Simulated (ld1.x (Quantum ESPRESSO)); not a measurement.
# An ultrasoft potential for Se, from input to tests

Task: generate the file, and judge it by its errors in other configurations, its logarithmic derivatives, its ghosts and its cutoff.

The numbers are computed with ld1.x (Quantum ESPRESSO) 7.5 (PBE, scalar-relativistic, spin-unpolarised reference atom).

### 1 Settings

The settings as typed:

```json
{
 "element": "selenium (Se, Z = 34)",
 "type": "ultrasoft",
 "frozen core": "[Ne]",
 "valence charge": "24",
 "reference configuration": "3s2 3p6 3d10 4s2 4p4",
 "partial waves": "3s (bound): rcut 0.75, rcutus 0.95 bohr; 4s (bound): rcut 0.75, rcutus 0.95 bohr; 3p (bound): rcut 0.90, rcutus 1.00 bohr; 4p (bound): rcut 0.90, rcutus 1.00 bohr; 3d (bound): rcut 0.95, rcutus 1.30 bohr; 3d channel at -3.2 Ry: rcut 0.95, rcutus 1.30 bohr",
 "local potential": "all-electron potential smoothed inside 1.25 bohr (lloc = -1)",
 "core correction": "not asked for",
 "augmentation charge": "PSQ, radius 0.80 bohr"
}
```

### 2 The generation run

Se.in reads:

```
 &input
   title='Se', zed=34., rel=1, dft='PBE', iswitch=3,
   config='[Ar] 3d10 4s2 4p4',
   nld=3, rlderiv=1.40, eminld=-18.0, emaxld=5.0, deld=0.04
 /
 &inputp
   pseudotype=3, tm=.true., lloc=-1, rcloc=1.25,
   nlcc=.false.,
   which_augfun='PSQ', rmatch_augfun=0.80,
   file_pseudopw='Se.UPF', file_wfcaegen='ae.wfc', file_wfcncgen='nc.wfc', file_beta='beta', file_chi='chi', file_wfcusgen='us.wfc'
 /
6
3S  1  0   2.00   0.00  0.75  0.95  0.0
4S  2  0   2.00   0.00  0.75  0.95  0.0
3P  2  1   6.00   0.00  0.90  1.00  0.0
4P  3  1   4.00   0.00  0.90  1.00  0.0
3D  3  2  10.00   0.00  0.95  1.30  0.0
3D  3  2   0.00  -3.20  0.95  1.30  0.0
 &test
   configts(1)='3s2 3p6 3d10 4s2 4p4'
 /
```

The run is started by

```
$ ld1.x < Se.in > Se.out
```

The output, Se.out (without the banner and most projector matrices):

```text
     Program LD1 v.7.5
     --------------------------- All-electron run ----------------------------

     Se
     scalar relativistic calculation

     atomic number is 34.00
     dft =PBE   lsd =0 sic =0 latt =0  beta=0.20 tr2=1.0E-14
     Exchange-correlation= PBE
                           (   1   4   3   4   0   0   0)
     mesh =1211 r(mesh) =  99.34906 a.u. xmin = -7.00 dx = 0.01250
     1 Ry =  13.60569312 eV, c = 137.03599908

     n l     nl                  e(Ry)          e(Ha)          e(eV)
     1 0     1S 1( 2.00)      -919.1109      -459.5554    -12505.1404
     2 0     2S 1( 2.00)      -118.1270       -59.0635     -1607.1992
     2 1     2P 1( 6.00)      -103.8987       -51.9494     -1413.6139
     3 0     3S 1( 2.00)       -15.6929        -7.8465      -213.5132
     3 1     3P 1( 6.00)       -11.2438        -5.6219      -152.9802
     3 2     3D 1(10.00)        -3.9046        -1.9523       -53.1252
     4 0     4S 1( 2.00)        -1.2706        -0.6353       -17.2871
     4 1     4P 1( 4.00)        -0.4786        -0.2393        -6.5114

     final scf error:  7.2E-15 reached in  37 iterations

     Etot =   -4859.930912 Ry,   -2429.965456 Ha,  -66122.728588 eV

     Ekin =    4959.210068 Ry,    2479.605034 Ha,   67473.490323 eV
     Encl =  -11716.142983 Ry,   -5858.071491 Ha, -159406.246009 eV
     Eh   =    2072.608841 Ry,    1036.304420 Ha,   28199.279851 eV
     Exc  =    -175.606838 Ry,     -87.803419 Ha,   -2389.252753 eV

     normalization and overlap integrals

     s(1S/1S) =  1.000000  <r> =   0.0441  <r2> =    0.0026  r(max) =   0.0287
     s(2S/2S) =  1.000000  <r> =   0.1959  <r2> =    0.0453  r(max) =   0.1651
     s(2P/2P) =  1.000000  <r> =   0.1711  <r2> =    0.0359  r(max) =   0.1318
     s(3S/3S) =  1.000000  <r> =   0.5740  <r2> =    0.3794  r(max) =   0.5021
     s(3P/3P) =  1.000000  <r> =   0.5896  <r2> =    0.4078  r(max) =   0.5021
     s(3D/3D) =  1.000000  <r> =   0.6306  <r2> =    0.4978  r(max) =   0.4544
     s(4S/4S) =  1.000000  <r> =   1.7954  <r2> =    3.7077  r(max) =   1.5085
     s(4P/4P) =  1.000000  <r> =   2.3024  <r2> =    6.2781  r(max) =   1.8196

     ------------------------ End of All-electron run ------------------------

     --------------------- Generating US pseudopotential ---------------------

      Generating local potential from pseudized AE potential:
      Matching radius rcloc =   1.2500

      Local pseudo, rcloc= 1.251 Estimated cut-off energy=    15.69 Ry
      Wfc-us  3S rcutus= 0.950  Estimated cut-off energy=    60.28 Ry
      Wfc-us  4S rcutus= 0.950  Estimated cut-off energy=   123.50 Ry
      Wfc-us  3P rcutus= 0.999  Estimated cut-off energy=    85.28 Ry
      Wfc-us  4P rcutus= 0.999  Estimated cut-off energy=   160.97 Ry
      Wfc-us  3D rcutus= 1.315  Estimated cut-off energy=    70.04 Ry
      Wfc-us  3D rcutus= 1.315  Estimated cut-off energy=   100.63 Ry

     Q pseudized with Bessel functions
     Expected ecutrho=     607.1737 due to l1=  2   l2=  2

     ------------------- End of pseudopotential generation -------------------

     [... the all-electron block is printed once more ...]


     Computing logarithmic derivative in   1.40834
     Computing logarithmic derivative in   1.40834
     Computing the partial wave expansion
     R is outside the sphere for l=    0 j= 0.00
     R is outside the sphere for l=    0 j= 0.00
     R is outside the sphere for l=    1 j= 0.00
     R is outside the sphere for l=    1 j= 0.00
     R is outside the sphere for l=    2 j= 0.00
     R is outside the sphere for l=    2 j= 0.00

     ---------------------- Testing the pseudopotential ----------------------

     Se
     scalar relativistic calculation

     atomic number is 34.00   valence charge is 24.00
     dft =PBE   lsd =0 sic =0 latt =0  beta=0.20 tr2=1.0E-14
     mesh =1211 r(mesh) =  99.34906 xmin = -7.00 dx = 0.01250

     n l     nl             e AE (Ry)        e PS (Ry)    De AE-PS (Ry)
     1 0     3S   1( 2.00)      -15.69293      -15.69239       -0.00054
     2 1     3P   1( 6.00)      -11.24384      -11.24331       -0.00053
     3 2     3D   1(10.00)       -3.90463       -3.90414       -0.00049
     2 0     4S   1( 2.00)       -1.27058       -1.27051       -0.00007
     3 1     4P   1( 4.00)       -0.47858       -0.47852       -0.00005

     eps = 9.4E-15  iter =  7

     Etot =   -4859.930912 Ry,   -2429.965456 Ha,  -66122.728588 eV
     Etotps =  -744.996403 Ry,    -372.498201 Ha,  -10136.192432 eV

     Ekin =     154.631416 Ry,      77.315708 Ha,    2103.867595 eV
     Encl =   -1475.204177 Ry,    -737.602089 Ha,  -20071.175329 eV
     Ehrt =     620.189926 Ry,     310.094963 Ha,    8438.113815 eV
     Ecxc =     -57.126172 Ry,     -28.563086 Ha,    -777.241162 eV
     Epseu=      12.512604 Ry,       6.256302 Ha,     170.242649 eV

     ---------------------- End of pseudopotential test ----------------------
```

Run time: 1.3 s. Hardware: 1 thread of Neoverse-V2, shared host. (Generation and the later configuration tests together.)

All-electron and pseudo partial waves u(r) = r·R(r), from the program's wave files:

| r (bohr) | 3d AE | 3d PS |
| --- | --- | --- |
| 0.065 | 0.0839 | 0.0012 |
| 0.130 | 0.3580 | 0.0095 |
| 0.195 | 0.6815 | 0.0308 |
| 0.260 | 0.9501 | 0.0690 |
| 0.325 | 1.1303 | 0.1254 |
| 0.390 | 1.2251 | 0.1984 |
| 0.455 | 1.2512 | 0.2834 |
| 0.520 | 1.2282 | 0.3741 |
| 0.585 | 1.1735 | 0.4629 |
| 0.650 | 1.1000 | 0.5420 |
| 0.715 | 1.0171 | 0.6046 |
| 0.780 | 0.9307 | 0.6459 |
| 0.845 | 0.8452 | 0.6636 |
| 0.910 | 0.7628 | 0.6581 |
| 0.975 | 0.6853 | 0.6323 |
| 1.040 | 0.6133 | 0.5911 |
| 1.105 | 0.5473 | 0.5404 |
| 1.170 | 0.4873 | 0.4861 |
| 1.235 | 0.4330 | 0.4330 |
| 1.300 | 0.3842 | 0.3842 |
| 1.365 | 0.3405 | 0.3405 |
| 1.430 | 0.3015 | 0.3015 |
| 1.495 | 0.2667 | 0.2667 |
| 1.560 | 0.2357 | 0.2357 |
| 1.625 | 0.2082 | 0.2082 |
| 1.690 | 0.1837 | 0.1837 |

### 3 Transferability test

Se.test.in reads:

```
 &input
   title='Se', zed=34., rel=1, dft='PBE', iswitch=2,
   config='[Ar] 3d10 4s2 4p4'
 /
 &test
   file_pseudo='Se.UPF', nconf=8,
   configts(1)='3s2 3p6 3d10 4s2 4p4',
   configts(2)='3s2 3p6 3d10 4s2 4p3',
   configts(3)='3s2 3p6 3d10 4s2 4p2',
   configts(4)='3s2 3p6 3d10 4s2 4p1',
   configts(5)='3s1 3p6 3d10 4s2 4p4',
   configts(6)='3s2 3p6 3d9 4s2 4p4',
   configts(7)='3s2 3p6 3d10 4s0 4p6',
   configts(8)='3s2 3p6 3d10 4s2 4p4.3'
 /
```

The run is started by

```
$ ld1.x < Se.test.in > Se.test.out
```

Se.test.out, the pseudopotential blocks, each with the warnings that came before it:

```text
     ---------------------- Testing the pseudopotential ----------------------

     Se
     scalar relativistic calculation

     atomic number is 34.00   valence charge is 24.00
     dft =PBE   lsd =0 sic =0 latt =0  beta=0.20 tr2=1.0E-14
     mesh =1211 r(mesh) =  99.34906 xmin = -7.00 dx = 0.01250

     n l     nl             e AE (Ry)        e PS (Ry)    De AE-PS (Ry)
     1 0     3S   1( 2.00)      -15.69293      -15.69239       -0.00054
     2 1     3P   1( 6.00)      -11.24384      -11.24331       -0.00053
     3 2     3D   1(10.00)       -3.90463       -3.90414       -0.00049
     2 0     4S   1( 2.00)       -1.27058       -1.27051       -0.00007
     3 1     4P   1( 4.00)       -0.47858       -0.47852       -0.00005

     eps = 9.5E-15  iter =  7

     Etot =   -4859.930912 Ry,   -2429.965456 Ha,  -66122.728588 eV
     Etotps =  -744.996403 Ry,    -372.498201 Ha,  -10136.192432 eV

     Ekin =     154.631416 Ry,      77.315708 Ha,    2103.867595 eV
     Encl =   -1475.204177 Ry,    -737.602089 Ha,  -20071.175329 eV
     Ehrt =     620.189926 Ry,     310.094963 Ha,    8438.113815 eV
     Ecxc =     -57.126172 Ry,     -28.563086 Ha,    -777.241162 eV
     Epseu=      12.512604 Ry,       6.256302 Ha,     170.242649 eV

     ---------------------- End of pseudopotential test ----------------------

     Warning: n=2, l=1 expected 0 nodes, found 1
     ---------------------- Testing the pseudopotential ----------------------

     Se
     scalar relativistic calculation

     atomic number is 34.00   valence charge is 24.00
     dft =PBE   lsd =0 sic =0 latt =0  beta=0.20 tr2=1.0E-14
     mesh =1211 r(mesh) =  99.34906 xmin = -7.00 dx = 0.01250

     n l     nl             e AE (Ry)        e PS (Ry)    De AE-PS (Ry)
     1 0     3S   1( 2.00)      -16.46489      -16.46198       -0.00291
     2 1     3P   1( 6.00)      -12.01567      -12.01309       -0.00258
     3 2     3D   1(10.00)       -4.67522       -4.67180       -0.00341
     2 0     4S   1( 2.00)       -1.97407       -1.97363       -0.00044
     3 1     4P   1( 3.00)       -1.13236       -1.13254        0.00019

     eps = 2.3E-16  iter =  9

     Etot =   -4859.133820 Ry,   -2429.566910 Ha,  -66111.883602 eV
     Etotps =  -744.199163 Ry,    -372.099582 Ha,  -10125.345436 eV
     dEtot_ae =       0.797092 Ry
     dEtot_ps =       0.797240 Ry,   Delta E=      -0.000148 Ry

     Ekin =     152.530981 Ry,      76.265491 Ha,    2075.289720 eV
     Encl =   -1456.741087 Ry,    -728.370544 Ha,  -19819.972195 eV
     Ehrt =     602.486963 Ry,     301.243482 Ha,    8197.252734 eV
     Ecxc =     -56.539420 Ry,     -28.269710 Ha,    -769.257995 eV
     Epseu=      14.063400 Ry,       7.031700 Ha,     191.342302 eV

     ---------------------- End of pseudopotential test ----------------------
```

6 tests gave no usable energy difference (3s2 3p6 3d10 4s2 4p2; 3s2 3p6 3d10 4s2 4p1; 3s1 3p6 3d10 4s2 4p4; 3s2 3p6 3d9 4s2 4p4; others); the test run stopped with "negative rho".

The tests as a table, with energies relative to 3s2 3p6 3d10 4s2 4p4. A star marks tests that logged a warning.

```csv
valence configuration,charge,ΔE all-electron (eV),error AE − PS (meV)
3s2 3p6 3d10 4s2 4p3 *,+1,10.845,-2.0
```

### 4 Scattering by logarithmic derivatives

Taken from the files of the generation run. The phase is arctan(r·u′/u) with u = r·R, unwrapped, with energies in Ry. A pole is an energy at which the radial function vanishes at the test radius. The pseudo phase is shifted by a multiple of π to meet the all-electron one at the reference energy. Levels narrower than the energy grid can be missing from the poles. The last column is the largest difference on the grid between −1 and +1 Ry.

```tsv
channel	radius (bohr)	reference (Ry)	poles AE	poles PS	window around the reference with phases within 0.05 rad (Ry)	largest difference near zero (rad)
s	1.41	-1.27	-15.57	-15.57	the whole range	0.001
p	1.41	-0.48	-11.04	-11.04	the whole range	0.000
d	1.41	-3.90	-3.47	-3.47	below 4.0	0.001
```

Phases (rad) along the scan:

| E (Ry) | d AE | d PS | p AE | p PS |
| --- | --- | --- | --- | --- |
| -18.00 | 1.401 | 1.401 | 1.384 | 1.384 |
| -17.04 | 1.396 | 1.396 | 1.377 | 1.377 |
| -16.08 | 1.390 | 1.390 | 1.368 | 1.368 |
| -15.12 | 1.384 | 1.384 | 1.357 | 1.357 |
| -14.16 | 1.377 | 1.377 | 1.341 | 1.341 |
| -13.20 | 1.370 | 1.370 | 1.316 | 1.316 |
| -12.24 | 1.361 | 1.361 | 1.250 | 1.250 |
| -11.28 | 1.351 | 1.351 | -1.244 | -1.243 |
| -10.32 | 1.339 | 1.339 | -1.726 | -1.726 |
| -9.36 | 1.325 | 1.325 | -1.777 | -1.777 |
| -8.40 | 1.306 | 1.306 | -1.806 | -1.806 |
| -7.44 | 1.281 | 1.281 | -1.831 | -1.831 |
| -6.48 | 1.241 | 1.241 | -1.858 | -1.858 |
| -5.52 | 1.161 | 1.161 | -1.889 | -1.889 |
| -4.56 | 0.777 | 0.777 | -1.928 | -1.928 |
| -3.60 | -1.509 | -1.509 | -1.978 | -1.978 |
| -2.64 | -1.744 | -1.744 | -2.049 | -2.049 |
| -1.68 | -1.827 | -1.827 | -2.154 | -2.154 |
| -0.72 | -1.892 | -1.892 | -2.325 | -2.325 |
| 0.24 | -1.962 | -1.962 | -2.632 | -2.632 |
| 1.20 | -2.055 | -2.053 | -3.154 | -3.155 |
| 2.16 | -2.194 | -2.188 | -3.735 | -3.736 |
| 3.12 | -2.433 | -2.415 | -4.113 | -4.114 |
| 4.08 | -2.874 | -2.822 | -4.322 | -4.323 |

### 5 Plane-wave convergence, by spherical Bessel functions

A separate test, outside the generator: the pseudo-atom's Hamiltonian at the reference potential is diagonalised in spherical Bessel functions j_l(qr) that vanish at 20 bohr, with q² up to the cutoff.

All-electron valence levels (Ry): 3s -15.6929, 4s -1.2706, 3p -11.2438, 4p -0.4786, 3d -3.9046. The lowest levels of each channel (Ry) by cutoff; the last column sums, over occupied levels, occupation times the distance from the level at 400 Ry. A positive value at high cutoff is not a bound level.

| cutoff (Ry) | s #1 | s #2 | p #1 | p #2 | d #1 | f #1 | Σ f·Δε (mRy) |
| --- | --- | --- | --- | --- | --- | --- | --- |
| 8 | -10.9559 | -0.5268 | -3.7718 | -0.0341 | -0.2085 | 0.1158 | 94536.8 |
| 18 | -14.4571 | -0.9166 | -8.3959 | -0.1733 | -2.7108 | 0.1158 | 33430.0 |
| 30 | -15.3639 | -1.0731 | -10.4381 | -0.2771 | -3.6193 | 0.1158 | 9549.7 |
| 50 | -15.6733 | -1.1888 | -11.1350 | -0.3421 | -3.8939 | 0.1158 | 1512.3 |
| 80 | -15.6916 | -1.2539 | -11.2401 | -0.3972 | -3.9038 | 0.1158 | 395.6 |
| 120 | -15.6927 | -1.2706 | -11.2428 | -0.4721 | -3.9046 | 0.1158 | 35.9 |
| 160 | -15.6929 | -1.2708 | -11.2437 | -0.4775 | -3.9047 | 0.1158 | 7.3 |
| 180 | -15.6929 | -1.2709 | -11.2437 | -0.4779 | -3.9047 | 0.1158 | 5.4 |
| 230 | -15.6930 | -1.2710 | -11.2439 | -0.4787 | -3.9047 | 0.1158 | 0.9 |
| 300 | -15.6930 | -1.2711 | -11.2439 | -0.4788 | -3.9047 | 0.1158 | 0.3 |
| 400 | -15.6930 | -1.2711 | -11.2439 | -0.4788 | -3.9047 | 0.1158 | 0.0 |

The sum stays within 10 mRy from 160 Ry and within 1 mRy from 230 Ry. The sum leaves out empty levels, which can need more. Ghost test: no level below the all-electron spectrum of its channel (s, p, d, f tested).

### 6 Outcome

```
                                                quantity                                                                               value
               cutoffs for 10 and 1 mRy, occupied levels                                                                   160 Ry and 230 Ry
                                            bound ghosts                                                                          none found
                            largest test error (AE − PS)  -2.0 meV, for 3s2 3p6 3d10 4s2 4p3 (this test logged a warning) (6 tests unsolved)
largest phase difference near zero energy, channels read                                                                           0.001 rad
         lowest eigenvalue of the overlap (Bessel basis)                                                                           0.115 (p)
               density cutoff estimated by the generator                                                                              607 Ry
```

In words: The worst unpolarised test, 3s2 3p6 3d10 4s2 4p3, is off by 2.0 meV on 10.8 eV; by total energies transferability rates as very good where solved. The test run broke off, so later configurations gave nothing; the verdict rests on few tests. The potential is very hard: the looser tolerance needs 160 Ry. The slowest occupied level is 4p: taken alone it needs 180 Ry to come within 1 mRy, against 140 Ry for 3p. No bound ghost shows below the valence levels. Near zero energy the phases of the channels with partial waves agree within 0.001 rad. All of this concerns the isolated atom, not yet a solid.
